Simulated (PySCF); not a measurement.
# C3H2BrF: the cost of one run

The runs use PySCF 2.14.0; levels as typed in each script, gas phase, geometry from GFN2-xTB.

### Step 1. Where the work starts

7 atoms, charge 0, spin multiplicity 1.

Bond lengths: F1–C2 1.306 Å, C2–C3 1.301 Å, C2–C4 1.470 Å, C3–C4 1.506 Å, C3–H6 1.061 Å, C4–Br5 1.968 Å, C4–H7 1.082 Å. Angles: F1–C2–C3 150.2°, F1–C2–C4 144.3°, C3–C2–C4 65.5°, C2–C3–C4 62.7°, C2–C3–H6 151.8°, C4–C3–H6 145.4°, C2–C4–C3 51.8°, C2–C4–Br5 120.1°, C2–C4–H7 123.7°, C3–C4–Br5 119.8°, C3–C4–H7 123.1°, Br5–C4–H7 108.6°.

Geometry (Å):

```csv
atom,x (Å),y (Å),z (Å)
F1,2.5057,-0.9761,0.0674
C2,1.6883,0.0394,-0.0194
C3,1.3642,1.2587,0.2989
C4,0.4317,0.5125,-0.6179
Br5,-1.2942,-0.1425,0.0643
H6,1.5234,2.1582,0.8391
H7,0.3196,0.7506,-1.6670
```

### Step 2. Removing and adding an electron (PBE0/def2-svpd)

input.py

```python
import numpy as np
from pyscf import gto, scf, dft
from pyscf.scf import atom_ks, atom_hf
from scipy.linalg import block_diag

def solve(mol, dm0=None, hcore=None):
    mf = (dft.UKS if mol.spin else dft.RKS)(mol, xc='pbe0')
    mf.grids.level = 3
    mf = mf.density_fit(auxbasis='def2-universal-jkfit')
    mf.conv_tol, mf.max_cycle = 1e-8, 80
    if hcore is not None:
        mf.get_hcore = lambda *args: hcore
    mf.kernel(dm0)
    if not mf.converged:
        mf = mf.newton().run(mf.mo_coeff, mf.mo_occ, max_cycle=30)
    assert mf.converged, 'SCF not converged'
    return mf

mol = gto.M(atom='''
F      2.50565    -0.97610     0.06736
C      1.68827     0.03937    -0.01941
C      1.36419     1.25870     0.29894
C      0.43169     0.51255    -0.61790
Br    -1.29425    -0.14250     0.06434
H      1.52338     2.15824     0.83913
H      0.31963     0.75059    -1.66704
''', basis='def2-svpd', charge=0, spin=0, verbose=4)
mf = solve(mol)
out = dict(e0=mf.e_tot, dm0=mf.make_rdm1(), c=mf.mo_coeff, occ=mf.mo_occ, eps=mf.mo_energy)
for name, dq, spin in [('cation', 1, 1), ('anion', -1, 1)]:
    ion = mol.copy().set(charge=mol.charge + dq, spin=spin).build()
    mi = solve(ion)
    if spin and dq > 0 and mol.nao < 130:
        c, _, stable, _ = mi.stability(return_status=True)
        if not stable:
            mi = solve(ion, mi.make_rdm1(c, mi.mo_occ))
    print(name, 'vertical energy change / eV', (mi.e_tot - mf.e_tot) * 27.211386)
    out.update({'e_' + name: mi.e_tot, 'dm_' + name: mi.make_rdm1(), 's2_' + name: mi.spin_square()[0], 'eps_' + name: mi.mo_energy, 'occ_' + name: mi.mo_occ})
# spherically averaged free atoms, for the promolecule
atm = atom_ks.get_atm_nrks(mol, xc='pbe0')
pro = block_diag(*[(atm[a[0]][2] * atm[a[0]][3]) @ atm[a[0]][2].T for a in mol._atom])
np.savez('result.npz', pro=pro, **out)
```

Started as:

```console
$ OMP_NUM_THREADS=1 python input.py
```

**Question.** How long does this run take on 1 thread of Arm Neoverse V1, shared host, and how much memory does it need?

About 1.9 min, with a peak of 0.66 GiB.
